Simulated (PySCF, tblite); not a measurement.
**C₆H₈BrFO: geometry, infrared bands and NMR shifts**

Aim: predict the infrared bands and NMR shifts of C₆H₈BrFO (`O=C(Br)C1(F)CCCC1`).

The runs use tblite 0.8.0 and PySCF 2.14.0, with density-fitted response routines of our own; the level of theory stands in each step. All values are computed, except where a source is named. Atoms are numbered from 0 throughout.

## (1) The molecule as given

17 atoms, charge 0, multiplicity 1; geometry from: force field or distance geometry start.

Bonds of the start (Å): O0–C1 1.25, C1–Br2 1.92, C1–C3 1.49, C3–F4 1.41, C3–C5 1.53, C5–C6 1.51, C6–C7 1.51, C7–C8 1.51, C8–C3 1.50, C5–H9 1.11, C5–H10 1.10, C6–H11 1.11, C6–H12 1.13, C7–H13 1.09, C7–H14 1.11, C8–H15 1.10, C8–H16 1.11.

## (2) Geometry optimisation with GFN2-xTB

What the job is given:

```
{"job": {"kind": "relax", "xc": "GFN2-xTB", "basis": "xTB"}, "charge": 0, "multiplicity": 1}
O      2.973300     1.127200     0.443900
C      2.077100     0.518000    -0.172600
Br     2.489900    -0.363700    -1.825900
C      0.709100     0.469500     0.412000
F      0.669800     1.126900     1.653500
C      0.226900    -0.946700     0.710700
C     -1.269600    -0.755500     0.578200
C     -1.313600    -0.081300    -0.771500
C     -0.296400     1.013300    -0.561600
H      0.632300    -1.677000    -0.013900
H      0.436500    -1.282100     1.739800
H     -1.823700    -1.721500     0.612700
H     -1.654600    -0.020200     1.340400
H     -2.304700     0.283800    -1.047700
H     -0.909500    -0.818400    -1.495500
H      0.151300     1.259300    -1.535900
H     -0.801000     1.880400    -0.076400
```

Launch:

```sh
$ OMP_NUM_THREADS=1 python probes_run.py task.json out
```

This one command runs all jobs of the session in turn.

Log:

```text
step      E/eV     max force
  0    -810.82039    5.528
  1    -810.95121    7.679
  2    -811.20436    1.568
  3    -811.26175    1.004
  4    -811.34441    0.397
  5    -811.36313    0.442
  6    -811.39182    0.281
  7    -811.39748    0.177
  8    -811.40173    0.189
  9    -811.40609    0.212
 10    -811.41194    0.237
 11    -811.41724    0.188
 12    -811.42237    0.180
 13    -811.42806    0.258
 14    -811.43487    0.314
 15    -811.44120    0.259
 16    -811.44577    0.152
 17    -811.44901    0.126
 18    -811.45204    0.164
 19    -811.45553    0.186
 20    -811.45859    0.123
 21    -811.46041    0.075
 22    -811.46137    0.072
 23    -811.46210    0.093
 24    -811.46265    0.064
 25    -811.46297    0.037
 26    -811.46321    0.035
 27    -811.46349    0.047
 28    -811.46380    0.047
 29    -811.46405    0.038
 30    -811.46421    0.035
 31    -811.46437    0.035
 32    -811.46457    0.046
 33    -811.46480    0.038
 34    -811.46498    0.030
 35    -811.46511    0.032
 36    -811.46523    0.030
 37    -811.46536    0.029
 38    -811.46550    0.029
 39    -811.46563    0.024
 40    -811.46574    0.026
 41    -811.46588    0.029
 42    -811.46606    0.038
 43    -811.46628    0.037
 44    -811.46654    0.042
 45    -811.46686    0.044
 46    -811.46726    0.047
 47    -811.46773    0.061
 48    -811.46821    0.052
 49    -811.46865    0.057
 50    -811.46911    0.062
 51    -811.46967    0.058
 52    -811.47033    0.073
 53    -811.47101    0.061
 54    -811.47154    0.051
 55    -811.47187    0.044
 56    -811.47215    0.043
 57    -811.47248    0.040
 58    -811.47285    0.048
 59    -811.47315    0.036
 60    -811.47330    0.031
 61    -811.47337    0.017
 62    -811.47342    0.018
 63    -811.47345    0.014
 64    -811.47350    0.015
 65    -811.47353    0.015
 66    -811.47357    0.015
 67    -811.47360    0.015
 68    -811.47362    0.009
```

The steps of the relaxation: (not every step is listed)

| step | energy from step 0 (eV) | largest force (eV/Å) |
| --- | --- | --- |
| 0 | 0.0000 | 5.5281 |
| 1 | -0.1308 | 7.6794 |
| 2 | -0.3840 | 1.5681 |
| 3 | -0.4414 | 1.0041 |
| 4 | -0.5240 | 0.3975 |
| 5 | -0.5427 | 0.4417 |
| 6 | -0.5714 | 0.2813 |
| 7 | -0.5771 | 0.1775 |
| 8 | -0.5813 | 0.1888 |
| 13 | -0.6077 | 0.2578 |
| 18 | -0.6317 | 0.1640 |
| 23 | -0.6417 | 0.0929 |
| 28 | -0.6434 | 0.0472 |
| 33 | -0.6444 | 0.0375 |
| 38 | -0.6451 | 0.0294 |
| 43 | -0.6459 | 0.0366 |
| 48 | -0.6478 | 0.0524 |
| 53 | -0.6506 | 0.0612 |
| 58 | -0.6525 | 0.0477 |
| 63 | -0.6531 | 0.0142 |
| 64 | -0.6531 | 0.0148 |
| 65 | -0.6531 | 0.0149 |
| 66 | -0.6532 | 0.0153 |
| 67 | -0.6532 | 0.0153 |
| 68 | -0.6532 | 0.0086 |

Close pairs (by a distance rule), those that changed most:

| bond | before (Å) | after (Å) | change (Å) |
| --- | --- | --- | --- |
| O0–C1 | 1.247 | 1.176 | -0.071 |
| C1–Br2 | 1.919 | 1.969 | +0.050 |
| C3–C8 | 1.502 | 1.543 | +0.041 |
| C6–H12 | 1.127 | 1.091 | -0.036 |
| C6–H11 | 1.114 | 1.088 | -0.026 |
| C8–H16 | 1.114 | 1.091 | -0.024 |
| C7–C8 | 1.509 | 1.529 | +0.020 |
| C3–F4 | 1.405 | 1.385 | -0.020 |

The next job starts from the end point, and lists it.

## (3) Infrared spectrum with GFN2-xTB

What the job is given:

```
{"job": {"kind": "ir", "xc": "GFN2-xTB", "basis": "xTB"}, "charge": 0, "multiplicity": 1}
O      3.104671     0.971718     0.252788
C      2.116477     0.473101    -0.144287
Br     2.178010    -0.558558    -1.819965
C      0.730281     0.503012     0.438836
F      0.817728     1.312098     1.559937
C      0.216190    -0.887821     0.855093
C     -1.267212    -0.874195     0.486214
C     -1.293483    -0.064958    -0.806940
C     -0.320966     1.082187    -0.530332
H      0.733145    -1.666414     0.294286
H      0.394309    -1.043717     1.918184
H     -1.664440    -1.879331     0.362822
H     -1.839004    -0.362931     1.261559
H     -2.286994     0.300824    -1.056941
H     -0.928278    -0.674382    -1.634118
H      0.124374     1.483645    -1.439572
H     -0.821807     1.897751    -0.007475
```

Log:

```text
mode    cm-1     km/mol
  1      47.6      0.19
  2      65.9      0.11
  3     171.6      2.11
  4     179.5      1.16
  5     261.2      3.47
  6     270.7      2.46
  7     333.3      5.03
  8     399.4     11.75
  9     428.9      0.94
 10     438.2      1.64
 11     565.2      5.47
 12     615.8      4.54
 13     692.5     56.58
 14     793.4    116.43
 15     853.9     17.53
 16     857.1     27.70
 17     890.0      4.32
 18     976.2      0.85
 19     996.5      3.17
 20    1015.3      4.65
 21    1048.6     19.31
 22    1081.3     17.43
 23    1093.9      6.15
 24    1111.8      1.61
 25    1170.8      4.81
 26    1194.7      5.21
 27    1215.1      0.92
 28    1222.9      2.25
 29    1289.3      1.05
 30    1308.9      1.83
 31    1312.0      2.10
 32    1321.1      0.61
 33    1454.0      5.50
 34    1465.5     12.69
 35    1479.2      3.55
 36    1492.3      7.25
 37    1864.6    538.43
 38    2991.7      0.09
 39    2998.0      0.34
 40    3004.4      2.81
 41    3011.6     77.34
 42    3013.2     19.87
 43    3022.3     14.29
 44    3027.6     26.96
 45    3030.3     27.06
```

The strongest bands and the atoms that carry them (share of the mass-weighted mode):

| cm⁻¹ | km/mol | atoms |
| --- | --- | --- |
| 692 | 56.6 | C1 20 %, C8 19 %, C5 17 % |
| 793 | 116.4 | C1 36 %, F4 18 % |
| 857 | 27.7 | C5 21 %, H10 19 %, C1 12 %, H9 11 % |
| 1865 | 538.4 | C1 59 %, O0 40 % |
| 3012 | 77.3 | H14 35 %, H16 20 %, H12 19 %, H9 14 % |
| 3013 | 19.9 | H15 75 %, H16 16 % |
| 3028 | 27.0 | H13 47 %, H11 38 % |
| 3030 | 27.1 | H11 48 %, H13 40 % |

## (4) Nuclear shieldings: PBE0/pcSseg-1

Settings changed since step 3:

```diff
@@ -1,2 +1,2 @@
-{"job": {"kind": "ir", "xc": "GFN2-xTB", "basis": "xTB"}, "charge": 0, "multiplicity": 1}
+{"job": {"kind": "nmr", "xc": "PBE0", "basis": "pcSseg-1"}, "charge": 0, "multiplicity": 1}
 O      3.104671     0.971718     0.252788
```

Method: GIAO PBE0/pcSseg-1 NMR shielding, non-relativistic, gas phase.

Log:

```text
coarse grid: 68672 points
cycle   1  E = -2981.4302397814  dE =  1.794e-01  |g| = 1.168e+00  |ddm| = 3.797e+00
cycle   2  E = -2980.7045763948  dE =  7.257e-01  |g| = 2.226e+00  |ddm| = 2.165e+00
cycle   3  E = -2981.5866848005  dE = -8.821e-01  |g| = 3.949e-01  |ddm| = 1.823e+00
cycle   4  E = -2981.6125695006  dE = -2.588e-02  |g| = 1.579e-01  |ddm| = 4.394e-01
cycle   5  E = -2981.6173594038  dE = -4.790e-03  |g| = 3.940e-02  |ddm| = 1.586e-01
cycle   6  E = -2981.6176014250  dE = -2.420e-04  |g| = 1.147e-02  |ddm| = 4.187e-02
cycle   7  E = -2981.6176307489  dE = -2.932e-05  |g| = 2.453e-03  |ddm| = 1.439e-02
cycle   8  E = -2981.6176322294  dE = -1.481e-06  |g| = 5.808e-04  |ddm| = 2.844e-03
final grid: 146112 points
cycle   9  E = -2981.6176649887  dE = -3.556e-08  |g| = 8.230e-04  |ddm| = 2.928e-03
cycle  10  E = -2981.6176647022  dE =  2.865e-07  |g| = 1.479e-03  |ddm| = 1.836e-03
cycle  11  E = -2981.6176651159  dE = -4.138e-07  |g| = 2.343e-04  |ddm| = 1.215e-03
cycle  12  E = -2981.6176651261  dE = -1.020e-08  |g| = 3.104e-05  |ddm| = 1.962e-04
cycle  13  E = -2981.6176651263  dE = -1.783e-10  |g| = 7.880e-06  |ddm| = 3.300e-05
converged SCF energy = -2981.6176651263

GIAO shielding tensors (ppm)
atom      isotropic    diamagn.    paramagn.     s11        s22        s33       span
  0 O     -282.098     391.645    -673.743   -705.561   -374.291    233.556    939.117
  1 C       -3.653     249.194    -252.847   -110.320     23.335     76.027    186.348
  2 Br    1719.626    3124.393   -1404.768    973.367   1428.485   2757.025   1783.658
  3 C       76.918     244.090    -167.172     46.604     78.152    105.999     59.395
  4 F      327.313     473.333    -146.020    283.918    320.699    377.322     93.404
  5 C      143.352     246.633    -103.281    115.042    144.952    170.063     55.021
  6 C      156.956     247.440     -90.484    131.745    165.637    173.484     41.739
  7 C      154.320     247.271     -92.952    126.645    166.751    169.563     42.918
  8 C      142.087     247.010    -104.923    114.430    142.991    168.839     54.409
  9 H       28.915      29.254      -0.339     24.202     29.665     32.879      8.677
 10 H       29.346      29.261       0.085     25.005     27.371     35.662     10.657
 11 H       29.735      28.905       0.829     25.285     26.525     37.394     12.109
 12 H       29.731      29.866      -0.135     25.254     27.142     36.798     11.544
 13 H       29.647      28.795       0.852     24.893     26.594     37.455     12.562
 14 H       29.577      29.444       0.133     25.320     28.758     34.654      9.334
 15 H       28.888      29.234      -0.346     25.015     28.792     32.856      7.841
 16 H       29.417      29.754      -0.336     24.587     27.981     35.684     11.098
```

Run time: 2 min. Hardware: 1 thread, shared host.

The references, computed at this level on geometries of the same kind, shield at (ppm): ¹H TMS 31.72, ¹³C TMS 186.9, ¹⁹F CFCl3 170.9, ¹⁷O H2O 336.1, ⁷⁹Br HBr 2622. Their shielding less the atom's gives the shift. The references are single molecules in the gas phase, so shifts against H2O, NH3, PH3, H3PO4 or CFCl3 are not on the usual liquid scales and can be off by tens of ppm. Atoms listed in one row are averaged.

| atoms | environment | σ (ppm) | δ (ppm) | δ scaled to CDCl3 |
| --- | --- | --- | --- | --- |
| C1 | carbonyl carbon | -3.7 | 190.6 | 169.2 |
| C3 | fully substituted sp3 carbon bonded to F, α to a carbonyl | 76.9 | 110.0 | 105.5 |
| C5, C8 | sp3 CH2 in a ring | 142.7 | 44.2 | 41.2 |
| C6, C7 | sp3 CH2 in a ring | 155.6 | 31.3 | 28.6 |
| H9, H15 | hydrogen on an sp3 CH2 in a ring | 28.90 | 2.82 | 2.76 |
| H10, H16 | hydrogen on an sp3 CH2 in a ring | 29.38 | 2.34 | 2.31 |
| H11, H14 | hydrogen on an sp3 CH2 in a ring | 29.66 | 2.06 | 2.05 |
| H12, H13 | hydrogen on an sp3 CH2 in a ring | 29.69 | 2.03 | 2.02 |
| O0 | carbonyl oxygen | -282.1 | 618.2 | – |
| Br2 | bromine bonded to C | 1720 | 902 | – |
| F4 | fluorine on an sp3 carbon | 327.3 | -156.4 | – |

The scaled column applies a straight-line fit of computed shieldings to shifts measured in CDCl3, with any fitted terms for Cl, Br or S neighbours, and one for carbons that bear F (root-mean-square error 0.16 ppm for H, 1.9 ppm for C).

Charges from the same density, by scheme (e):

| atoms | Mulliken | IAO | Hirshfeld | ESP fit |
| --- | --- | --- | --- | --- |
| O0 | -0.25 | -0.29 | -0.17 | -0.26 |
| C1 | 0.35 | 0.32 | 0.17 | 0.13 |
| Br2 | -0.19 | -0.11 | -0.03 | -0.11 |
| C3 | 0.02 | 0.26 | 0.10 | 0.65 |
| F4 | -0.31 | -0.31 | -0.10 | -0.34 |
| C5, C8 | -0.14 | -0.28 | -0.08 | -0.11 |
| C6, C7 | -0.23 | -0.26 | -0.07 | -0.12 |

Mayer bond orders: O0–C1 2.13, C1–Br2 0.91, C1–C3 0.85, C3–F4 0.88, C3–C5 0.97, C5–C6 1.02, C6–C7 1.03, C7–C8 1.02, C8–C3 0.98.

Ring of atoms C3, C5, C6, C7, C8: NICS(0) -4.6, NICS(1) -3.8, NICS(1)zz -5.3 ppm (means of both faces).

## (5) Outcome

| quantity | value |
| --- | --- |
| strongest single infrared mode (GFN2-xTB) | 1865 cm⁻¹, 538 km/mol |
| zero-point energy (GFN2-xTB) | 81.6 kcal/mol |
| ¹³C shifts against TMS (PBE0/pcSseg-1, means over atoms taken as alike) | 190.6, 110.0, 44.2, 31.3 ppm |
| ¹H shifts against TMS (PBE0/pcSseg-1, means over atoms taken as alike) | 2.82, 2.34, 2.06, 2.03 ppm |
| ¹⁷O shifts against H2O (PBE0/pcSseg-1) | 618.2 ppm |
| ⁷⁹Br shifts against HBr (PBE0/pcSseg-1) | 902 ppm |
| ¹⁹F shifts against CFCl3 (PBE0/pcSseg-1) | -156.4 ppm |

Relaxing lowered the energy by 0.653 eV in 68 steps; the close pair that moved most is O0–C1, from 1.247 to 1.176 Å. No mode is imaginary among the 45: a minimum at this level. The strongest single mode, at 1865 cm⁻¹, moves mainly C1 and O0. GFN2-xTB is a fitted tight-binding method: band positions and strengths are rough. Its intensities can rank the bands wrongly. C1 stands next to heavy halogen, whose spin-orbit shielding this run leaves out, so the computed shift lies too far downfield, most of all for carbon beside Br or I. At PBE0/pcSseg-1: The largest span, 1784 ppm, is at Br2, where the paramagnetic term is -1405 ppm. Spin-orbit coupling is left out, which matters for shieldings and couplings at and beside the heavy atoms.
